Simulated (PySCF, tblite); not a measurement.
# C2H6Br2GeSi: geometry, infrared bands and NMR shifts

Aim: predict the infrared bands and NMR shifts of C2H6Br2GeSi (`[SiH3][C]([GeH3])=C(Br)Br`).

Computed with tblite 0.8.0 and PySCF 2.14.0, with density-fitted response routines of our own, on a single molecule in the gas phase. Atoms count from 0, in the outputs and in this text.

## Step 1: Starting geometry

12 atoms, charge 0, multiplicity 1; geometry from: force field or distance geometry start.

Bonds of the start (Å): Si0–C1 1.87, C1–Ge2 1.92, C1–C3 1.35, C3–Br4 1.92, C3–Br5 1.92, Si0–H6 1.46, Si0–H7 1.47, Si0–H8 1.47, Ge2–H9 1.55, Ge2–H10 1.55, Ge2–H11 1.56.

## Step 2: Geometry optimisation with GFN2-xTB

What the job is given:

```
{"job": {"kind": "relax", "xc": "GFN2-xTB", "basis": "xTB"}, "charge": 0, "multiplicity": 1}
Si     1.521000    -0.817200     0.313500
C     -0.044100     0.205200     0.201900
Ge    -1.194900    -0.191400    -1.277800
C     -0.342600     1.161500     1.112500
Br    -1.950200     2.199300     1.016900
Br     0.792600     1.561400     2.613300
H      1.526300    -1.554800     1.579000
H      2.687900     0.079900     0.259900
H      1.580400    -1.770700    -0.802400
H     -1.374600     1.086000    -2.142200
H     -0.607800    -1.322400    -2.154800
H     -2.592800    -0.637400    -0.745900
```

Started as:

```bash
$ OMP_NUM_THREADS=1 python probes_run.py task.json out
```

This one command runs all jobs of the session in turn.

Standard output:

```text
step      E/eV     max force
  0    -520.15052    2.043
  1    -520.23323    1.191
  2    -520.27114    0.570
  3    -520.29841    0.405
  4    -520.30783    0.449
  5    -520.32343    0.230
  6    -520.32658    0.174
  7    -520.33051    0.171
  8    -520.33328    0.202
  9    -520.33591    0.143
 10    -520.33770    0.115
 11    -520.33953    0.122
 12    -520.34109    0.143
 13    -520.34231    0.099
 14    -520.34324    0.090
 15    -520.34417    0.114
 16    -520.34526    0.110
 17    -520.34632    0.108
 18    -520.34711    0.070
 19    -520.34774    0.065
 20    -520.34843    0.105
 21    -520.34911    0.100
 22    -520.34955    0.050
 23    -520.34977    0.042
 24    -520.34992    0.039
 25    -520.35009    0.056
 26    -520.35027    0.055
 27    -520.35039    0.033
 28    -520.35045    0.019
 29    -520.35049    0.018
 30    -520.35053    0.023
 31    -520.35057    0.024
 32    -520.35059    0.017
 33    -520.35060    0.007
```

Relaxation path: (not every step is listed)

```tsv
step	energy from step 0 (eV)	largest force (eV/Å)
0	0.0000	2.0430
1	-0.0827	1.1912
2	-0.1206	0.5703
3	-0.1479	0.4047
4	-0.1573	0.4490
5	-0.1729	0.2297
6	-0.1761	0.1736
7	-0.1800	0.1705
8	-0.1828	0.2020
10	-0.1872	0.1146
12	-0.1906	0.1432
14	-0.1927	0.0899
16	-0.1947	0.1101
18	-0.1966	0.0703
20	-0.1979	0.1047
22	-0.1990	0.0505
24	-0.1994	0.0389
26	-0.1997	0.0549
28	-0.1999	0.0193
29	-0.2000	0.0176
30	-0.2000	0.0227
31	-0.2000	0.0242
32	-0.2001	0.0172
33	-0.2001	0.0072
```

Close pairs (by a distance rule), those that changed most:

```tsv
bond	before (Å)	after (Å)	change (Å)
Ge2–H11	1.561	1.493	-0.068
Ge2–H9	1.553	1.493	-0.060
Ge2–H10	1.547	1.494	-0.052
C1–Ge2	1.916	1.961	+0.045
C1–C3	1.354	1.318	-0.036
Si0–C1	1.873	1.895	+0.022
C3–Br5	1.924	1.902	-0.022
Si0–H7	1.473	1.462	-0.011
```

The next job starts from the end point, and lists it.

## Step 3: Vibrational analysis with GFN2-xTB

What the job is given:

```
{"job": {"kind": "ir", "xc": "GFN2-xTB", "basis": "xTB"}, "charge": 0, "multiplicity": 1}
Si     1.605621    -0.833098     0.367646
C     -0.005008     0.146289     0.172903
Ge    -1.273056    -0.150827    -1.293478
C     -0.315500     1.078820     1.050359
Br    -1.910784     2.115546     0.939729
Br     0.757937     1.541035     2.551208
H      1.551390    -1.535062     1.649436
H      2.717181     0.115442     0.311416
H      1.642068    -1.769616    -0.755359
H     -1.433012     1.094463    -2.101755
H     -0.733213    -1.238917    -2.164146
H     -2.602425    -0.564761    -0.753986
```

Standard output:

```text
mode    cm-1     km/mol
  1      60.5      0.17
  2     100.8      0.55
  3     130.1      2.51
  4     133.8      0.17
  5     164.5      0.08
  6     168.4      1.07
  7     204.8      0.17
  8     205.9      0.79
  9     292.7      3.80
 10     402.3      0.29
 11     510.5      9.63
 12     511.8     42.75
 13     522.7      5.35
 14     582.2    167.45
 15     629.4     96.50
 16     652.3      0.34
 17     756.1     21.60
 18     762.8    549.48
 19     769.4    104.37
 20     793.0    401.91
 21     844.4    187.77
 22     852.3     68.49
 23     913.4    238.97
 24    1592.7    300.45
 25    1997.0     75.91
 26    2082.7    388.72
 27    2084.0    291.10
 28    2270.9    130.97
 29    2276.8    302.91
 30    2281.1    281.79
```

Which atoms move in the most intense modes:

```tsv
cm⁻¹	km/mol	atoms
763	549.5	H10 21 %, H9 20 %, H11 20 %, H6 12 %
793	401.9	H8 25 %, H7 21 %, H6 21 %
913	239.0	C1 79 %
1593	300.4	C1 53 %, C3 47 %
2083	388.7	H10 65 %, H9 18 %, H11 16 %
2084	291.1	H11 50 %, H9 48 %
2277	302.9	H6 36 %, H8 34 %, H7 27 %
2281	281.8	H7 53 %, H6 43 %
```

## Step 4: Shielding tensors: PBE0/pcSseg-1

Same as in step 3 but for these lines:

```diff
@@ -1,2 +1,2 @@
-{"job": {"kind": "ir", "xc": "GFN2-xTB", "basis": "xTB"}, "charge": 0, "multiplicity": 1}
+{"job": {"kind": "nmr", "xc": "PBE0", "basis": "pcSseg-1"}, "charge": 0, "multiplicity": 1}
 Si     1.605621    -0.833098     0.367646
```

With the program's defaults for keys left out, this is: GIAO PBE0/pcSseg-1 NMR shielding, non-relativistic, gas phase.

Standard output:

```text
coarse grid: 53688 points
cycle   1  E = -7592.6261678723  dE = -2.517e+00  |g| = 1.326e+00  |ddm| = 3.805e+00
cycle   2  E = -7592.5400546297  dE =  8.611e-02  |g| = 1.166e+00  |ddm| = 1.088e+00
cycle   3  E = -7592.6705447099  dE = -1.305e-01  |g| = 4.333e-01  |ddm| = 1.009e+00
cycle   4  E = -7592.7132117842  dE = -4.267e-02  |g| = 1.438e-01  |ddm| = 4.532e-01
cycle   5  E = -7592.7170862527  dE = -3.874e-03  |g| = 2.057e-02  |ddm| = 1.165e-01
cycle   6  E = -7592.7171274740  dE = -4.122e-05  |g| = 6.374e-03  |ddm| = 2.021e-02
cycle   7  E = -7592.7171359770  dE = -8.503e-06  |g| = 3.458e-03  |ddm| = 1.201e-02
cycle   8  E = -7592.7171388226  dE = -2.846e-06  |g| = 3.265e-04  |ddm| = 3.848e-03
final grid: 105760 points
cycle   9  E = -7592.7170815752  dE = -5.206e-08  |g| = 3.602e-04  |ddm| = 2.691e-03
cycle  10  E = -7592.7170815518  dE =  2.339e-08  |g| = 4.927e-04  |ddm| = 7.548e-04
cycle  11  E = -7592.7170815929  dE = -4.112e-08  |g| = 1.009e-04  |ddm| = 4.672e-04
cycle  12  E = -7592.7170815954  dE = -2.527e-09  |g| = 1.110e-05  |ddm| = 1.071e-04
cycle  13  E = -7592.7170815954  dE = -3.638e-12  |g| = 5.735e-06  |ddm| = 1.527e-05
converged SCF energy = -7592.7170815954

GIAO shielding tensors (ppm)
atom      isotropic    diamagn.    paramagn.     s11        s22        s33       span
  0 Si     423.560     879.590    -456.030    393.609    417.483    459.589     65.980
  1 C       38.435     261.663    -223.228    -48.012     31.496    131.821    179.833
  2 Ge    1552.478    2753.515   -1201.036   1470.947   1519.086   1667.402    196.455
  3 C       32.258     247.214    -214.956    -72.755     56.064    113.466    186.222
  4 Br    1495.359    3122.544   -1627.185    807.711   1019.097   2659.268   1851.557
  5 Br    1542.501    3122.035   -1579.533    931.243   1011.059   2685.202   1753.959
  6 H       27.297      28.187      -0.891     23.311     26.535     32.044      8.733
  7 H       27.296      28.188      -0.893     23.305     26.545     32.038      8.733
  8 H       27.513      28.822      -1.309     22.850     27.168     32.522      9.672
  9 H       27.458      28.048      -0.590     20.158     24.185     38.031     17.873
 10 H       27.749      28.505      -0.757     20.173     23.266     39.807     19.634
 11 H       27.460      28.048      -0.588     20.163     24.180     38.036     17.873
```

Run time: 52 s. Hardware: 1 thread of Arm Neoverse V2, shared host; peak memory 1.1 GiB.

Shifts follow as δ = σ(reference) − σ, with reference shieldings (ppm) from runs at the same level and on the same kind of geometry: ¹H TMS 31.72, ¹³C TMS 186.9, ²⁹Si TMS 349.2, ⁷³Ge GeMe4 1331, ⁷⁹Br HBr 2622. The references are single molecules in the gas phase. Atoms listed in one row are averaged.

```tsv
atoms	environment	σ (ppm)	δ (ppm)
C3	fully substituted alkene carbon	32.3	154.7
C1	fully substituted alkene carbon	38.4	148.5
H6, H7, H8	hydrogen on a silicon bonded to C	27.37	4.35
H9, H10, H11	hydrogen on a germanium bonded to C	27.56	4.16
Si0	silicon bonded to C, 3 H	423.6	-74.4
Ge2	germanium bonded to C, 3 H	1552	-222
Br4	bromine bonded to C	1495	1127
Br5	bromine bonded to C	1543	1080
```

Charges from the same density, by scheme (e):

```tsv
atoms	Mulliken	IAO	Hirshfeld	ESP fit
Si0	0.60	0.61	0.29	0.38
C1	-0.61	-0.52	-0.20	0.03
Ge2	0.37	0.49	0.28	0.26
C3	-0.07	-0.12	-0.01	-0.34
Br4	-0.05	0.05	0.03	0.06
Br5	-0.04	0.05	0.03	0.06
```

Mayer bond orders: Si0–C1 0.82, C1–Ge2 0.79, C1–C3 1.74, C3–Br4 1.05, C3–Br5 1.07.

The fields below are evaluated on a grid from the run's orbitals.

Frontier orbitals at PBE0/pcSseg-1, with the share of their density that lies nearest to each atom:

```tsv
orbital	energy (eV)	lies on
HOMO	-7.62	C1 31 %; Br4, Br5 about 21 % each; C3 16 %
LUMO	-1.31	C1, C3 about 32 % each; Br4, Br5 about 6 % each
```

ELF in a plane through or near 8 of the atoms.

Ten even steps from '0' (0.00) to '9' (1.00):
```
0000000000000000000000000000
0000000023320001332100000000
0000001256752004676410000000
0000013688884017888742000000
0000026624275017443265100000
0000258554456456255287300000
0000268832388358623787300000
0000025776343515346642000000
0000000000037885200000000000
0000012311686727721133100000
0000024302199458536413200000
0000023166536554156612200000
0000011112464003532232100000
0000002599999007999973000000
0000002699999107999995000000
0000001599998003899973000000
0000000025641000034200000000
0000000000000000000000000000
0000000000000000000000000000
0000000000000000000000000000
```
The map spans 10.1 Å across and 10.4 Å up, centred on the molecule. Atoms in the plane (x, y in Å): Si0 (-1.7, -0.8), C1 (-0.1, 0.2), Ge2 (1.7, -0.6), C3 (-0.1, 1.5), Br4 (1.5, 2.6), Br5 (-1.7, 2.6), H8 (-1.3, -2.2), H10 (1.5, -2.1).

On the surface of density 0.002 e/bohr³ the electrostatic potential runs from -0.35 V near Br4 to 1.15 V near H8.

## Step 5: What came out

| quantity | value |
| --- | --- |
| strongest single infrared mode (GFN2-xTB) | 763 cm⁻¹, 549 km/mol |
| zero-point energy (GFN2-xTB) | 36.5 kcal/mol |
| ¹³C shifts against TMS (PBE0/pcSseg-1) | 154.7, 148.5 ppm |
| ¹H shifts against TMS (PBE0/pcSseg-1, means over atoms taken as alike) | 4.35, 4.16 ppm |
| ²⁹Si shifts against TMS (PBE0/pcSseg-1) | -74.4 ppm |
| ⁷³Ge shifts against GeMe4 (PBE0/pcSseg-1) | -222 ppm |
| ⁷⁹Br shifts against HBr (PBE0/pcSseg-1) | 1127, 1080 ppm |
| surface potential, least and greatest | -0.35 V and 1.15 V |

The optimisation took 33 steps and gained 0.200 eV; among the close pairs (by a distance rule), Ge2–H11 changed most, from 1.561 to 1.493 Å. All 30 modes are real, so the xTB geometry is a minimum. The strongest single mode, at 763 cm⁻¹, is carried by H10, H9, H11, H6. Unscaled tight-binding wavenumbers are off by several per cent, some by more. Its intensities can rank the bands wrongly. C3 stands next to heavy halogen, whose spin-orbit shielding this run leaves out, so the computed shift lies too far downfield, most of all for carbon beside Br or I. At PBE0/pcSseg-1: Shielding is most anisotropic at Br4 (span 1852 ppm, paramagnetic term -1627 ppm). By nearest atom (PBE0/pcSseg-1), the HOMO sits on C1 31 %; Br4, Br5 about 21 % each and the LUMO on C1, C3 about 32 % each; Br4, Br5 about 6 % each. Spin-orbit coupling is left out, which matters for shieldings and couplings at and beside the heavy atoms.
